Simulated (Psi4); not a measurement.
**CH4BI (SMILES CBI) at BLYP/def2-SVPD (core potential)**

What is the vertical singlet–triplet gap of CH4BI at BLYP/def2-SVPD (core potential)? 

Program for the calculation: Psi4 1.11.

1 further run of the same task is left out (set aside as unsound or not needed).

## Step 1: Starting point

The species is CH4BI (7 atoms), meant as a singlet with charge 0. As SMILES, `CBI`. The coordinates come from a PBE0-D4/def2-TZVP relaxation.

Bond lengths: C1–B2 1.545 Å, B2–I3 2.124 Å, C1–H4 1.089 Å, C1–H5 1.098 Å, C1–H6 1.097 Å, B2–H7 1.192 Å. Angles: C1–B2–I3 122.2°, C1–B2–H7 123.2°, I3–B2–H7 114.6°, B2–C1–H4 115.8°, B2–C1–H5 108.6°, B2–C1–H6 109.0°, H4–C1–H5 109.0°, H4–C1–H6 109.2°, H5–C1–H6 104.8°.

## Step 2: Energy and gradient at BLYP/def2-SVPD (core potential)

Input file run.py:

```python
import psi4

psi4.set_memory('1600 MB')
psi4.set_num_threads(1)
psi4.set_output_file('output.dat', False)

geom = psi4.geometry("""
0 1
C
B 1 1.54547
I 2 2.12367 1 122.21674
H 1 1.08921 2 115.77111 3 -1.19269
H 1 1.097959 4 108.97017 2 -122.67568
H 1 1.097464 4 109.1639 5 -113.91851
H 2 1.192028 1 123.16594 4 179.03058
units angstrom
symmetry c1
""")

psi4.set_options({
    'basis': 'def2-SVPD',
    'puream': True,
    'e_convergence': 1e-09,
    'd_convergence': 1e-08,
    'scf_type': 'pk',
    'dft_radial_points': 99,
    'dft_spherical_points': 590,
})

result = psi4.gradient("BLYP", molecule=geom)
print('gradient / Eh bohr^-1')
print(result.np.round(6))
```

Launch:

```console
python run.py
```

output.dat:

```text
[...]
    !!!  WARNING: ECP capability is in beta. Please check occupations closely.  !!!
[...]
  Running in c1 symmetry.
[...]
  Nuclear repulsion =   98.781448047319842
[...]
  Multiplicity = 1
[...]
  Nalpha       = 20
  Nbeta        = 20
[...]
    Number of basis functions: 107
[...]
   @RKS iter   1:  -362.21953702754092   -1.60366e+00   1.01848e-02 ADIIS/DIIS
[...]
   @RKS iter  12:  -362.93546155435888   -1.15961e-11   2.57313e-09 DIIS
[...]
    Orbital Energies [Eh]
    ---------------------
    Doubly Occupied:
       1A     -9.917697     2A     -6.608313     3A     -6.586866
       4A     -4.672906     5A     -4.666735     6A     -4.662533
       7A     -1.809677     8A     -1.807922     9A     -1.804560
      10A     -1.799310    11A     -1.798950    12A     -0.654447
      13A     -0.626550    14A     -0.425569    15A     -0.378518
      16A     -0.369010    17A     -0.321019    18A     -0.288609
      19A     -0.249101    20A     -0.223258
[...]
  @RKS Final Energy:  -362.93546155435888
   => Energetics <=
    Nuclear Repulsion Energy =             98.7814480473198415
    One-Electron Energy =                -800.7039930443626190
    Two-Electron Energy =                 372.0547908649826354
    DFT Exchange-Correlation Energy =     -33.0677074222987173
    Empirical Dispersion Energy =           0.0000000000000000
    VV10 Nonlocal Energy =                  0.0000000000000000
    Total Energy =                       -362.9354615543588807
[...]
 Multipole Moments:
 ------------------------------------------------------------------------------------
     Multipole            Electronic (a.u.)      Nuclear  (a.u.)        Total (a.u.)
 ------------------------------------------------------------------------------------
 L = 1.  Multiply by 2.5417464519 to convert [e a0] to [Debye]
 Dipole X            :          0.0195707           -0.0219947           -0.0024240
 Dipole Y            :        -28.4206673           28.6841468            0.2634795
 Dipole Z            :         32.2510247          -32.6815583           -0.4305335
 Magnitude           :                                                    0.5047637
[...]
  -Total Gradient:
     Atom            X                  Y                   Z
    ------   -----------------  -----------------  -----------------
       1       -0.000100492098     0.001307298088    -0.003904950664
       2        0.000000953901    -0.003992813931     0.002142131824
       3       -0.000011699225     0.009926488967    -0.006944862045
       4       -0.000165092899     0.008395283556     0.005034003078
       5        0.007379164494    -0.004921847705     0.003573842457
       6       -0.007119160010    -0.005297519105     0.003629131633
       7        0.000016390523    -0.005418404064    -0.003522678876
[...]
```

On the terminal:

```text
gradient / Eh bohr^-1
[[-1.000e-04  1.307e-03 -3.905e-03]
 [ 1.000e-06 -3.993e-03  2.142e-03]
 [-1.200e-05  9.926e-03 -6.945e-03]
 [-1.650e-04  8.395e-03  5.034e-03]
 [ 7.379e-03 -4.922e-03  3.574e-03]
 [-7.119e-03 -5.298e-03  3.629e-03]
 [ 1.600e-05 -5.418e-03 -3.523e-03]]
```

It took 20 s on 1 thread of Intel Xeon 6975P-C (Granite Rapids), shared host; peak memory 0.61 GiB.

## Step 3: The triplet: the energy at UBLYP/def2-SVPD (core potential)

Input file ch4bi.json:

```json
{
  "schema_name": "qcschema_input",
  "schema_version": 1,
  "molecule": {
    "schema_name": "qcschema_molecule",
    "schema_version": 2,
    "symbols": ["C", "B", "I", "H", "H", "H", "H"],
    "geometry": [-1.20753499, 0.01644062, -0.74152853, 1.34605192, -0.3815357, 0.61869633, 2.92529604, 2.3867241, 3.05757687, -2.16751586, 1.7925942, -0.34109557, -0.89724196, -0.13624925, -2.78734603, -2.47232869, -1.56053583, -0.27835666, 2.58892479, -2.24575053, 0.38588207],
    "molecular_charge": 0,
    "molecular_multiplicity": 3,
    "fix_symmetry": "c1"
  },
  "driver": "energy",
  "model": {
    "method": "blyp",
    "basis": "def2-SVPD"
  },
  "keywords": {
    "reference": "uks",
    "puream": true,
    "e_convergence": 1e-09,
    "d_convergence": 1e-08,
    "scf_type": "pk",
    "dft_radial_points": 99,
    "dft_spherical_points": 590,
    "maxiter": 200
  }
}
```

Launch:

```console
psi4 --qcschema ch4bi.json -n 1 --memory 1600MB
```

stdout:

```text
[...]
    !!!  WARNING: ECP capability is in beta. Please check occupations closely.  !!!
[...]
  Running in c1 symmetry.
[...]
  Nuclear repulsion =   98.781457858958944
[...]
  Multiplicity = 3
[...]
  Nalpha       = 21
  Nbeta        = 19
[...]
    Number of basis functions: 107
[...]
   @UKS iter   1:  -361.99812262099454   -1.43545e+00   9.96659e-03 DIIS/ADIIS
[...]
   @UKS iter  15:  -362.78718878082225   -5.57066e-12   6.28386e-09 DIIS
[...]
   @S^2 Observed:                2.002840949E+00
[...]
    Orbital Energies [Eh]
    ---------------------
    Alpha Occupied:
       1A     -9.911971     2A     -6.658108     3A     -6.524803
       4A     -4.725272     5A     -4.716664     6A     -4.709323
       7A     -1.861639     8A     -1.860059     9A     -1.854013
      10A     -1.847014    11A     -1.846616    12A     -0.686433
      13A     -0.620716    14A     -0.423489    15A     -0.372110
      16A     -0.349794    17A     -0.321916    18A     -0.295943
      19A     -0.274567    20A     -0.274268    21A     -0.087616
    Alpha Virtual:
      22A     -0.022319    23A     -0.004360    24A      0.017767
      25A      0.025687    26A      0.027996    27A      0.053024
[...]
  @UKS Final Energy:  -362.78718878082225
   => Energetics <=
    Nuclear Repulsion Energy =             98.7814578589589445
    One-Electron Energy =                -799.8274431380775695
    Two-Electron Energy =                 371.3066673553275905
    DFT Exchange-Correlation Energy =     -33.0478708570311923
    Empirical Dispersion Energy =           0.0000000000000000
    VV10 Nonlocal Energy =                  0.0000000000000000
    Total Energy =                       -362.7871887808222482
[...]
 Multipole Moments:
 ------------------------------------------------------------------------------------
     Multipole            Electronic (a.u.)      Nuclear  (a.u.)        Total (a.u.)
 ------------------------------------------------------------------------------------
 L = 1.  Multiply by 2.5417464519 to convert [e a0] to [Debye]
 Dipole X            :         26.1691312          -26.1026840            0.0664472
 Dipole Y            :         21.8669987          -21.3874710            0.4795276
 Dipole Z            :         27.7149821          -27.4242748            0.2907073
 Magnitude           :                                                    0.5646882
[...]
```

The result, in JSON:

```text
{
 "driver": "energy",
 "model": {
  "method": "blyp",
  "basis": "def2-SVPD"
 },
 "success": true,
 "return_result": -362.78718878082225,
 "properties": {
  "calcinfo_nbasis": 107,
  "calcinfo_nmo": 107,
  "calcinfo_nalpha": 21,
  "calcinfo_nbeta": 19,
  "calcinfo_natom": 7,
  "nuclear_repulsion_energy": 98.78145785895894,
  "return_energy": -362.78718878082225,
  "scf_one_electron_energy": -799.8274431380776,
  "scf_two_electron_energy": 371.3066673553276,
  "scf_xc_energy": -33.04787085703119,
  "scf_dipole_moment": [0.06644715688578628, 0.47952764087617794, 0.29070730043407167],
  "scf_total_energy": -362.78718878082225,
  "scf_iterations": 15
 }
}
```

Wall time 25 s (1 thread of Intel Xeon 6975P-C (Granite Rapids), shared host); peak memory 0.62 GiB.

## Step 4: Outcome

Level: BLYP/def2-SVPD (core potential).

| quantity | value |
| --- | --- |
| singlet: total energy | -362.93546 Eh |
| singlet: dipole moment | 1.28 D |
| singlet: HOMO energy | -6.08 eV |
| singlet: LUMO energy | -2.40 eV |
| singlet: HOMO–LUMO gap | 3.68 eV |
| singlet: largest force on an atom | 0.623 eV/Å |
| triplet: total energy | -362.78719 Eh |
| triplet: dipole moment | 1.44 D |
| triplet: HOMO energy (highest over α and β) | -2.38 eV |
| triplet: ⟨S²⟩ | 2.003 |
| vertical energy of the triplet above the singlet | 4.035 eV |

**Reading.** At this shape the triplet lies 4.03 eV (389 kJ/mol) above the singlet. The largest force (singlet) is 0.62 eV/Å: the shape isn't a stationary point for this species at this level.
